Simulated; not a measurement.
Working through vertical energies of changing the electron count of CH₇AsFGa, SMILES F[CH2][GaH2-][AsH3+]

With the program's Python interface.

Typed at the interpreter:
```pycon
>>> import dft as az
>>> from ase import Atoms
>>> BASIS_SET = 'def2-TZVP'
>>> FUNCTIONAL = 'hf'
>>> def energy_of(molecule, charge=0, unpaired=0):
...     calc = molecule.calculation().basis(gaussian=BASIS_SET).functional(FUNCTIONAL)
...     if charge:
...         calc = calc.charge(charge)
...     if unpaired:
...         calc = calc.spin('collinear', total=unpaired)
...     return calc.run(threads=1).report['free_energy_ev']
...
>>> atoms = Atoms(['F', 'C', 'Ga', 'As', 'H', 'H', 'H', 'H', 'H', 'H', 'H'], positions=[
...     (-1.7942, -1.3901, -0.6392),
...     (-1.6783, -0.5172, 0.4252),
...     (-0.3174, 0.8799, -0.0063),
...     (1.8588, -0.1937, -0.3449),
...     (-1.3587, -1.0758, 1.3287),
...     (-2.6579, -0.0328, 0.6155),
...     (-0.2171, 1.9256, 1.2138),
...     (-0.7503, 1.6536, -1.3503),
...     (1.6793, -1.7405, -0.2027),
...     (2.857, 0.3334, 0.7372),
...     (2.3789, 0.1576, -1.7771),
... ])
>>> ch7asfga = az.Crystal.molecule_from_ase(atoms)
>>> parent = energy_of(ch7asfga, 0, 0)
>>> cation = energy_of(ch7asfga, 1, 1)
>>> print(f'E(N)   = {parent:.5f} eV')
E(N)   = -116976.57259 eV
>>> print(f'E(N-1) = {cation:.5f} eV  (1 unpaired)')
E(N-1) = -116968.55506 eV  (1 unpaired)
>>> print(f'vertical ionisation energy {cation - parent:.3f} eV')
vertical ionisation energy 8.018 eV
```

At this unrelaxed geometry removing an electron costs 8.02 eV.

What to keep in mind:
- Total energies depend on the basis set; only differences at equal settings carry meaning.
- The geometry is a force-field or estimated start, not a minimum of this method, and the basis set is short of its limit. All parts are taken at fixed geometry, without zero-point energy. At an unrelaxed start these energies can be a whole eV from those at the minimum, and a small affinity can change sign.
- Hartree-Fock leaves correlation out, so bond, atomisation and ionisation energies come out well too low.
- The whole script took 37 s on 1 thread of Intel(R) Xeon(R) Processor @ 2.30GHz (shared host), peak memory 0.89 GiB.
